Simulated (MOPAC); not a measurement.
# How the settings of MOPAC move a run on SrCaTe$_{2}$

Simulated with MOPAC 23.2.5. This is a test of settings. The cell was built from a prototype and was relaxed with r2SCAN in plane waves (unnamed code). It may be hypothetical. All runs are without spin polarisation.

Space group R-3m (No. 166), trigonal; a = 4.626 Å, c = 22.677 Å in the conventional setting, 35.02 Å³ an atom. Ca is surrounded by 6 Te at 3.22 Å; Sr is surrounded by 6 Te at 3.33 Å; Te is surrounded by 3 Ca at 3.22 Å and 3 Sr at 3.33 Å.

The base run uses PM7 on a cluster of 108 atoms.

```
PM7 1SCF GRADIENTS AUX(PRECISION=6) THREADS=1
crystal as a cluster of 3x3x1 conventional cells

Ca 2.312961 1 1.335389 1 7.558978 1
Sr -6.938884 1 12.018499 1 11.338466 1
Te 0.000000 1 0.000000 1 5.765704 1
Te -6.938884 1 12.018499 1 16.911229 1
Ca -0.000000 1 5.341555 1 7.558978 1
Sr -2.312961 1 4.006166 1 11.338466 1
Te -2.312961 1 4.006166 1 5.765704 1
Te -2.312961 1 4.006166 1 16.911229 1
Ca -2.312961 1 9.347721 1 7.558978 1
Sr -4.625922 1 8.012333 1 11.338466 1
Te -4.625922 1 8.012333 1 5.765704 1
Te 9.251845 1 8.012333 1 16.911229 1
Ca 6.938884 1 1.335389 1 7.558978 1
Sr -2.312961 1 12.018499 1 11.338466 1
Te 4.625922 1 0.000000 1 5.765704 1
Te -2.312961 1 12.018499 1 16.911229 1
Ca 4.625922 1 5.341555 1 7.558978 1
Sr 2.312961 1 4.006166 1 11.338466 1
Te 2.312961 1 4.006166 1 5.765704 1
Te 2.312961 1 4.006166 1 16.911229 1
Ca 4.625922 1 2.670778 1 15.117955 1
Sr 2.312961 1 1.335389 1 18.897444 1
[... 72 lines left out ...]
Te 9.251845 1 2.670778 1 20.883659 1
Te 9.251845 1 2.670778 1 9.352251 1
Ca -4.625922 1 10.683110 1 15.117955 1
Sr 6.938884 1 9.347721 1 18.897444 1
Te 6.938884 1 9.347721 1 13.324681 1
Te 6.938884 1 9.347721 1 1.793274 1
Ca -4.625922 1 8.012333 1 0.000000 1
Sr 6.938884 1 6.676944 1 3.779489 1
Te 6.938884 1 6.676944 1 20.883659 1
Te 6.938884 1 6.676944 1 9.352251 1
Ca 0.000000 1 0.000000 1 22.676933 1
Sr 4.625922 1 10.683110 1 3.779489 1
Te 4.625922 1 10.683110 1 20.883659 1
Te 4.625922 1 10.683110 1 9.352251 1
Tv 13.877767 1 0.000000 1 0.000000 1
Tv -6.938884 1 12.018499 1 0.000000 1
Tv 0.000000 1 0.000000 1 22.676933 1
```

Command: `mopac run.mop`. It took 6.1 s on 1 thread of Arm Neoverse V2 (shared host), peak memory 0.038 GiB.

It converged with a gap of 8.24 eV. MOPAC's gap is a Hartree-Fock orbital gap, usually far wider than a measured one, and its energy is the heat of formation.

Each further run moved one setting: method (Hamiltonian); CUTOFP (reach of the lattice sums in Å); cluster (size of the cluster in conventional cells). Changes are from the base run, which isn't itself converged in every setting; energies of another Hamiltonian, functional, basis or charge aren't compared.

| setting | how it ended | gap change (eV) | energy change (meV/atom) | time (s) |
| --- | --- | --- | --- | --- |
| method = RM1 | refused | – | – | 0.04 |
| CUTOFP = 10 | converged | 0.21 | -44.1 | 4.4 |
| method = PM6-ORG | refused | – | – | 0.05 |
| method = MNDOD | refused | – | – | 0.05 |
| method = PM8 (poor on purpose) | refused | – | – | 0.05 |
| cluster = 1x1x1 (poor on purpose) | refused | – | – | 0.04 |

With method = RM1 nothing was computed: the Hamiltonian has no parameters for an element here. With method = PM6-ORG nothing was computed: the Hamiltonian has no parameters for an element here. With method = MNDOD nothing was computed: the Hamiltonian has no parameters for an element here. With method = PM8 nothing was computed: the Hamiltonian has no parameters for an element here. With cluster = 1x1x1 nothing was computed: the program refuses so small a cluster.

The end of the log, shortened, for method = RM1:

```
 DATA ARE NOT AVAILABLE FOR ELEMENT NO. 20
 DATA ARE NOT AVAILABLE FOR ELEMENT NO. 38
 DATA ARE NOT AVAILABLE FOR ELEMENT NO. 52
          SOME ELEMENTS HAVE BEEN SPECIFIED FOR WHICH
          NO PARAMETERS ARE AVAILABLE.  CALCULATION STOPPED.
          Parameters for some elements are missing
           Empirical Formula: Ca27 Sr27 Te54  =   108 atoms
 *     Error and normal termination messages reported in this calculation     *
 * Parameters for some elements are missing                                   *
 * JOB ENDED NORMALLY                                                         *
 TOTAL JOB TIME:             0.01 SECONDS
 == MOPAC DONE ==
```

Spin-orbit coupling is left out, which matters wherever the heavy atoms make up the band edges.
